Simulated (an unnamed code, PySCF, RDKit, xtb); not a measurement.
# Which structure has the formula BPNH2F3?, part 2 of 2

Given the formula BPNH2F3 and nothing else, which arrangement of the atoms is the most stable in the gas at 298.15 K, and what are its properties?

xtb, the unnamed code and PySCF; isolated molecules. The steps go on from the part before.

### Step 13. The ranking

Energies in kcal/mol from c365b; G adds the thermal terms to the CCSD(T)/def2-SVP + MP2/def2-TZVPP - MP2/def2-SVP energy. The columns left of the relaxed level are at the tight-binding geometries.

```tsv
label	SMILES	spin	GFN2-xTB	HF/STO-3G	r2SCAN-D4/def2-SVP	PBE0-D3(BJ)/def2-SVP	HF/def2-SVP	MP2/def2-SVP	CCSD(T)/def2-SVP + MP2/def2-TZVPP - MP2/def2-SVP	G	share at equilibrium	T1
c365b	F[P@H]NB(F)F	singlet	0.0	0.0	0.0	0.0	0.0	0.0	0.0	0.0	55.0 %	0.013
c651a	F[P@H]NB(F)F	singlet	1.0	0.2	1.2	0.4	0.1	0.3	0.3	0.1	45.0 %	0.013
c278c	FBNP(F)F	singlet	-3.4	30.4	18.6	18.9	20.8	19.4	12.6	12.5	< 0.1 %	0.014
```

Lowest found: c365b, `F[P@H]NB(F)F`, a singlet of point group C1. Bond lengths: B1–F3 1.323 Å, B1–F4 1.321 Å, B1–N5 1.418 Å, F2–P6 1.628 Å, N5–P6 1.711 Å, P6–H7 1.429 Å, N5–H8 1.016 Å. Angles: F3–B1–F4 118.3°, F3–B1–N5 120.3°, F4–B1–N5 121.4°, B1–N5–P6 128.5°, F2–P6–N5 102.1°, B1–N5–H8 116.2°, P6–N5–H8 115.0°, F2–P6–H7 95.8°, N5–P6–H7 94.7°.

```xyz
8

B    -1.4274   -1.9986   -1.4798
F    -3.5114    0.0233    0.1796
F    -0.9483   -2.2911   -2.6779
F    -2.0158   -2.9584   -0.7896
N    -1.2853   -0.6900   -0.9512
P    -1.9185   -0.0556    0.5067
H    -1.9701   -1.3187    1.1726
H    -0.8388   -0.0081   -1.5573
```

### Step 14. Density, orbitals and dipole (PBE0/def2-TZVPD)

The input, input.yaml:

```yaml
crystal:
  periodic: [false, false, false]
  atoms:
    - symbol: B
      position_ang: [-1.427409, -1.998577, -1.479842]
    - symbol: F
      position_ang: [-3.511435, 0.023324, 0.179615]
    - symbol: F
      position_ang: [-0.948253, -2.291069, -2.677904]
    - symbol: F
      position_ang: [-2.015757, -2.958369, -0.789574]
    - symbol: "N"
      position_ang: [-1.285324, -0.690049, -0.951238]
    - symbol: P
      position_ang: [-1.918485, -0.055563, 0.506696]
    - symbol: H
      position_ang: [-1.970064, -1.318716, 1.172621]
    - symbol: H
      position_ang: [-0.838806, -0.008098, -1.557277]
basis:
  gaussian: {orbitals: def2-TZVPD}
hamiltonian: {xc: {name: PBE0}}
output: {forces: true, orbitals: {seedname: orbitals}}
```

Launch:

```console
$ dft run input.yaml --threads 1 --pin off --max-ram 2610MiB --events-out events.jsonl --progress --plain --runs-dir runs
```

Log, shortened:

```text
Warning: RAYON_NUM_THREADS=1 ignored (pool sized by the plan → 1); use --threads N
Functional definition: PBE0
  name "PBE0"
[...]
1329 factors; their error is unknown
[...]
mean field -19634.72923805 eV, -721.5629906008 hartree, gradient 5.4e-5 eV, S^2 0.000000; 0 other end points of the search recorded, 0 dependent functions left out
[...]
reference -19634.72928457 eV, -721.5629923104 hartree; 28, 28 occupied and 227, 227 virtual orbitals, 1329 factors
[...]
Atom 3 at    -2.015757    -2.958369    -0.789574 Å, force    -0.011735    -0.036085    -0.014779 eV/Å
Atom 4 at    -1.285324    -0.690049    -0.951238 Å, force    -0.081515     0.215914     0.099707 eV/Å
Atom 5 at    -1.918485    -0.055563     0.506696 Å, force    -0.345087    -0.222113    -0.388803 eV/Å
Atom 6 at    -1.970064    -1.318716     1.172621 Å, force    -0.040556     0.158361    -0.083855 eV/Å
Atom 7 at    -0.838806    -0.008098    -1.557277 Å, force    -0.118247    -0.154503     0.193829 eV/Å
Dipole moment:     0.316114     0.183406     0.015480 e Å
```

Wall time 9.3 s (1 thread of Intel Xeon 6975P-C (Granite Rapids), shared host); peak memory 0.73 GiB.

### Step 15. Frequencies after a tight-binding relaxation (GFN2-xTB)

The input, start.xyz:

```xyz
8
c365b
B     -1.427409    -1.998577    -1.479842
F     -3.511435     0.023324     0.179615
F     -0.948253    -2.291069    -2.677904
F     -2.015757    -2.958369    -0.789574
N     -1.285324    -0.690049    -0.951238
P     -1.918485    -0.055563     0.506696
H     -1.970064    -1.318716     1.172621
H     -0.838806    -0.008098    -1.557277
```

Launch:

```console
$ xtb start.xyz --gfn 2 --ohess tight
```

Log, shortened:

```text
[...]
         ::                     SUMMARY                     ::
         :::::::::::::::::::::::::::::::::::::::::::::::::::::
         :: total energy             -22.083771796837 Eh    ::
         :: gradient norm              0.000173886230 Eh/a0 ::
         :: HOMO-LUMO gap              5.431176667433 eV    ::
         ::.................................................::
         :: SCC energy               -22.176616083178 Eh    ::
         :: -> isotropic ES            0.084048596949 Eh    ::
         :: -> anisotropic ES         -0.008561399917 Eh    ::
         :: -> anisotropic XC         -0.001309455769 Eh    ::
         :: -> dispersion             -0.004436458615 Eh    ::
         :: repulsion energy           0.092844286341 Eh    ::
         :: add. restraining           0.000000000000 Eh    ::
         :: total charge              -0.000000000000 e     ::
         :::::::::::::::::::::::::::::::::::::::::::::::::::::
[...]
          | TOTAL ENERGY              -22.083771796838 Eh   |
          | TOTAL ENTHALPY            -22.038639451974 Eh   |
          | TOTAL FREE ENERGY         -22.078206066123 Eh   |
          | GRADIENT NORM               0.000173930689 Eh/α |
[...]
```

### Step 16. Electronic excitations (TD-PBE0/def2-SVPD)

An in-house driver calls PySCF's response routines at TD-PBE0/def2-SVPD; it has no typed input.

Log:

```text
coarse grid: 8272 points
cycle   1  E = -720.8355265144  dE =  6.702e-01  |g| = 7.224e-01  |ddm| = 4.010e+00
cycle   2  E = -720.7366786580  dE =  9.885e-02  |g| = 1.076e+00  |ddm| = 1.526e+00
cycle   3  E = -720.9256292172  dE = -1.890e-01  |g| = 1.008e-01  |ddm| = 8.105e-01
cycle   4  E = -720.9271966439  dE = -1.567e-03  |g| = 3.880e-02  |ddm| = 1.221e-01
cycle   5  E = -720.9274800251  dE = -2.834e-04  |g| = 5.487e-03  |ddm| = 3.708e-02
cycle   6  E = -720.9274865391  dE = -6.514e-06  |g| = 2.309e-03  |ddm| = 1.014e-02
final grid: 79688 points
cycle   7  E = -721.0052679996  dE = -2.914e-05  |g| = 7.691e-03  |ddm| = 5.222e-02
cycle   8  E = -721.0052498810  dE =  1.812e-05  |g| = 1.197e-02  |ddm| = 1.618e-02
cycle   9  E = -721.0052808068  dE = -3.093e-05  |g| = 6.415e-04  |ddm| = 1.034e-02
cycle  10  E = -721.0052808752  dE = -6.840e-08  |g| = 2.104e-04  |ddm| = 6.693e-04
cycle  11  E = -721.0052808817  dE = -6.537e-09  |g| = 6.228e-05  |ddm| = 1.987e-04
cycle  12  E = -721.0052808824  dE = -6.858e-10  |g| = 1.780e-05  |ddm| = 6.837e-05
converged SCF energy = -721.0052808824

Static polarisability (au): isotropic 46.484, principal 39.264 45.047 55.141

Singlet excitations
state   eV       nm        f      main configurations
  1   6.1997    200.0   0.04161   H->L 0.92
  2   6.7700    183.1   0.05335   H->L+1 0.92
  3   7.7465    160.1   0.07192   H-1->L 0.82, H->L+2 0.10
  4   7.8294    158.4   0.08050   H->L+2 0.49, H-1->L+1 0.20, H-1->L 0.11
  5   7.9644    155.7   0.08414   H-1->L+1 0.53, H->L+3 0.37
  6   8.0067    154.9   0.02216   H->L+3 0.51, H-1->L+1 0.24, H->L+2 0.13
  7   8.3171    149.1   0.07687   H->L+4 0.73, H->L+2 0.22
  8   8.5268    145.4   0.08504   H->L+5 0.91

Triplet excitations (Tamm-Dancoff, eV): 4.8258 5.4288 7.0756
```

The roots found:

```tsv
excited state	energy (eV)	strength
1	6.200	0.0416
2	6.770	0.0534
3	7.747	0.0719
4	7.829	0.0805
5	7.964	0.0841
6	8.007	0.0222
7	8.317	0.0769
8	8.527	0.0850
```

### Step 17. NMR shieldings (GIAO PBE0/pcSseg-1)

An in-house driver calls PySCF's response routines at GIAO PBE0/pcSseg-1; it has no typed input.

Log:

```text
coarse grid: 8272 points
cycle   1  E = -721.1826111784  dE =  7.103e-01  |g| = 7.954e-01  |ddm| = 2.570e+00
cycle   2  E = -721.0834967966  dE =  9.911e-02  |g| = 1.162e+00  |ddm| = 1.003e+00
cycle   3  E = -721.2824743865  dE = -1.990e-01  |g| = 9.440e-02  |ddm| = 6.096e-01
cycle   4  E = -721.2836760380  dE = -1.202e-03  |g| = 4.199e-02  |ddm| = 7.373e-02
cycle   5  E = -721.2839837554  dE = -3.077e-04  |g| = 5.376e-03  |ddm| = 2.834e-02
cycle   6  E = -721.2839890434  dE = -5.288e-06  |g| = 2.790e-03  |ddm| = 6.401e-03
final grid: 79688 points
cycle   7  E = -721.3295389624  dE = -4.042e-05  |g| = 8.207e-03  |ddm| = 1.584e-02
cycle   8  E = -721.3295206815  dE =  1.828e-05  |g| = 1.251e-02  |ddm| = 1.213e-02
cycle   9  E = -721.3295527391  dE = -3.206e-05  |g| = 7.441e-04  |ddm| = 7.488e-03
cycle  10  E = -721.3295528126  dE = -7.355e-08  |g| = 2.739e-04  |ddm| = 5.333e-04
cycle  11  E = -721.3295528229  dE = -1.024e-08  |g| = 6.040e-05  |ddm| = 1.469e-04
cycle  12  E = -721.3295528235  dE = -5.804e-10  |g| = 1.473e-05  |ddm| = 4.608e-05
converged SCF energy = -721.3295528235

GIAO shielding tensors (ppm)
atom      isotropic    diamagn.    paramagn.     s11        s22        s33       span
  0 B       82.852     196.154    -113.302     71.819     81.326     95.412     23.593
  1 F      350.596     470.400    -119.804    179.727    330.980    541.083    361.356
  2 F      294.620     467.378    -172.758    176.627    339.186    368.046    191.419
  3 F      300.729     467.288    -166.559    172.712    329.128    400.348    227.637
  4 N      163.390     325.627    -162.237     76.510    196.414    217.246    140.737
  5 P      187.344     961.830    -774.487    -26.222    218.975    369.277    395.499
  6 H       23.725      28.920      -5.196     21.445     23.004     26.725      5.281
  7 H       26.960      33.562      -6.602     21.080     26.788     33.012     11.932
```

Isotropic shieldings, averaged over atoms that the bond graph makes equivalent (absolute, not shifts):

```tsv
atoms	shielding (ppm)
B1	82.9
F2	350.6
F3, F4	297.7
N5	163.4
P6	187.3
H7	23.72
H8	26.96
```

### Step 18. The cation at the same geometry (PBE0/def2-TZVPD)

input.yaml, as its differences from that of step 14:

```diff
@@ -11,3 +11,3 @@
       position_ang: [-2.015757, -2.958369, -0.789574]
-    - symbol: "N"
+    - symbol: N
       position_ang: [-1.285324, -0.690049, -0.951238]
@@ -20,4 +20,9 @@
 basis:
-  gaussian: {orbitals: def2-TZVPD}
-hamiltonian: {xc: {name: PBE0}}
-output: {forces: true, orbitals: {seedname: orbitals}}
+  gaussian:
+    orbitals: def2-TZVPD
+total_charge: 1
+magnetization:
+  spin_polarized: true
+  initial_magnetization: 1
+hamiltonian:
+  xc: pbe0
```

Launch:

```console
$ dft run input.yaml --threads 1 --pin off --max-ram 2610MiB --events-out events.jsonl --progress --plain --runs-dir runs
```

Log, shortened:

```text
Warning: RAYON_NUM_THREADS=1 ignored (pool sized by the plan → 1); use --threads N
[... 2 set-up lines as earlier in the session ...]
[...]
1329 factors; their error is unknown
[...]
mean field -19624.33227016 eV, -721.1809090782 hartree, gradient 1.3e-5 eV, S^2 0.754100; 2 other end points of the search recorded, 0 dependent functions left out
reference -19624.33231483 eV, -721.1809107197 hartree; 28, 27 occupied and 227, 228 virtual orbitals, 1329 factors
Total energy: -19624.33231483 eV, -721.1809107197 hartree
```

Run time: 20 s. Hardware: 1 thread of Intel Xeon 6975P-C (Granite Rapids), shared host.

Difference from the parent: 10.40 eV.

### Step 19. The anion at the same geometry (PBE0/def2-TZVPD)

The input, input.yaml:

```yaml
basis:
  gaussian:
    orbitals: def2-TZVPD
crystal:
  periodic: [false, false, false]
  atoms:
    - {symbol: B, position_ang: [-1.427409, -1.998577, -1.479842]}
    - {symbol: F, position_ang: [-3.511435, 0.023324, 0.179615]}
    - {symbol: F, position_ang: [-0.948253, -2.291069, -2.677904]}
    - {symbol: F, position_ang: [-2.015757, -2.958369, -0.789574]}
    - {symbol: "N", position_ang: [-1.285324, -0.690049, -0.951238]}
    - {symbol: P, position_ang: [-1.918485, -0.055563, 0.506696]}
    - {symbol: H, position_ang: [-1.970064, -1.318716, 1.172621]}
    - {symbol: H, position_ang: [-0.838806, -0.008098, -1.557277]}
hamiltonian:
  xc: {name: PBE0}
total_charge: -1
magnetization:
  spin_polarized: true
  initial_magnetization: 1
scf:
  lower_state_search: "off"
```

Launch:

```console
$ dft run input.yaml --threads 1 --pin off --max-ram 2610MiB --events-out events.jsonl --progress --plain --runs-dir runs
```

Log, shortened:

```text
Warning: RAYON_NUM_THREADS=1 ignored (pool sized by the plan → 1); use --threads N
[... 2 set-up lines as earlier in the session ...]
[...]
1329 factors; their error is unknown
[...]
a density is far from that of the atoms, so the factors are made again for it
1699 factors; integrals over basis functions are off by at most 9.8e-4 eV
mean field -19634.08978284 eV, -721.5394910555 hartree, gradient 6.6e-6 eV, S^2 0.750292; 0 other end points of the search recorded, 0 dependent functions left out
reference -19634.08981593 eV, -721.5394922714 hartree; 29, 28 occupied and 226, 227 virtual orbitals, 1699 factors
Total energy: -19634.08981593 eV, -721.5394922714 hartree
Checks for a lower state left out: stability, starts, cluster_reference, orbital_swaps, neighbouring_geometries, increment
```

Wall time 20 s (1 thread of Intel Xeon 6975P-C (Granite Rapids), shared host); peak memory 0.77 GiB.

Parent less the species with the added electron: -0.64 eV. The extra electron isn't bound at this geometry, so the number measures the basis, not the molecule.

### Step 20. The triplet at the same geometry (PBE0/def2-TZVPD)

input.yaml, as its differences from that of step 19:

```diff
@@ -1,4 +1 @@
-basis:
-  gaussian:
-    orbitals: def2-TZVPD
 crystal:
@@ -14,9 +11,5 @@
     - {symbol: H, position_ang: [-0.838806, -0.008098, -1.557277]}
-hamiltonian:
-  xc: {name: PBE0}
-total_charge: -1
-magnetization:
-  spin_polarized: true
-  initial_magnetization: 1
-scf:
-  lower_state_search: "off"
+basis:
+  gaussian: {orbitals: def2-TZVPD}
+magnetization: {spin_polarized: true, initial_magnetization: 2}
+hamiltonian: {xc: {name: PBE0}}
```

Launch:

```console
$ dft run input.yaml --threads 1 --pin off --max-ram 2610MiB --events-out events.jsonl --progress --plain --runs-dir runs
```

Log, shortened:

```text
Warning: RAYON_NUM_THREADS=1 ignored (pool sized by the plan → 1); use --threads N
[... 2 set-up lines as earlier in the session ...]
[...]
1329 factors; their error is unknown
[...]
mean field -19630.03525350 eV, -721.3904898505 hartree, gradient 3.1e-5 eV, S^2 2.004787; 2 other end points of the search recorded, 0 dependent functions left out
reference -19630.03530072 eV, -721.3904915856 hartree; 29, 27 occupied and 226, 228 virtual orbitals, 1329 factors
Total energy: -19630.03530072 eV, -721.3904915856 hartree
```

Wall time 22 s (1 thread of Intel Xeon 6975P-C (Granite Rapids), shared host).

It lies 4.69 eV above the singlet.

### Step 21. Results

The summary covers parts 1 to 2.

| quantity | value |
| --- | --- |
| lowest structure found | F[P@H]NB(F)F, singlet, C1 |
| next finalist | F[P@H]NB(F)F, singlet, 0.1 kcal/mol higher in G |
| share at equilibrium, among the finalists | 55.0 % |
| funnel | 55 starts, 38 minima at GFN2-xTB, 13 screening runs, 2 rescued, 5 relaxed, 3 ranked |
| harmonic wavenumbers, lowest and highest (PBE0-D3(BJ)/def2-SVP) | 76 and 3635 cm⁻¹ |
| rotational constants, same geometry | 0.198, 0.05166, 0.04735 cm⁻¹ |
| dipole moment (PBE0/def2-TZVPD) | 1.76 D |
| HOMO energy (PBE0/def2-TZVPD) | -7.99 eV |
| LUMO energy (PBE0/def2-TZVPD) | -0.59 eV |
| HOMO–LUMO gap (PBE0/def2-TZVPD) | 7.40 eV |
| lowest excitation (TD-PBE0/def2-SVPD) | 6.20 eV (f = 0.042) |
| strongest of the states computed, same level | 8.53 eV (f = 0.085) |
| lowest triplet excitation, same level, Tamm-Dancoff | 4.83 eV |
| vertical ionisation energy | 10.40 eV |
| vertical electron affinity | -0.64 eV (unbound: the value depends on the basis) |
| vertical triplet less singlet | +4.69 eV |

What this shows: The search ends on `F[P@H]NB(F)F`. The next finalist is drawn with the same bonds. At 0.1 kcal/mol the two aren't resolved. HF/STO-3G, r2SCAN-D4/def2-SVP, PBE0-D3(BJ)/def2-SVP, HF/def2-SVP and MP2/def2-SVP already put its bonding pattern lowest among the structures in one piece; GFN2-xTB favours the singlet FBNP(F)F (c278b, not a finalist). One minimum inside the window was never screened. Lowest found is not proven lowest: the search is finite, and each finalist counts with one conformer. Patterns outside the rules of the enumeration were met only by chance.
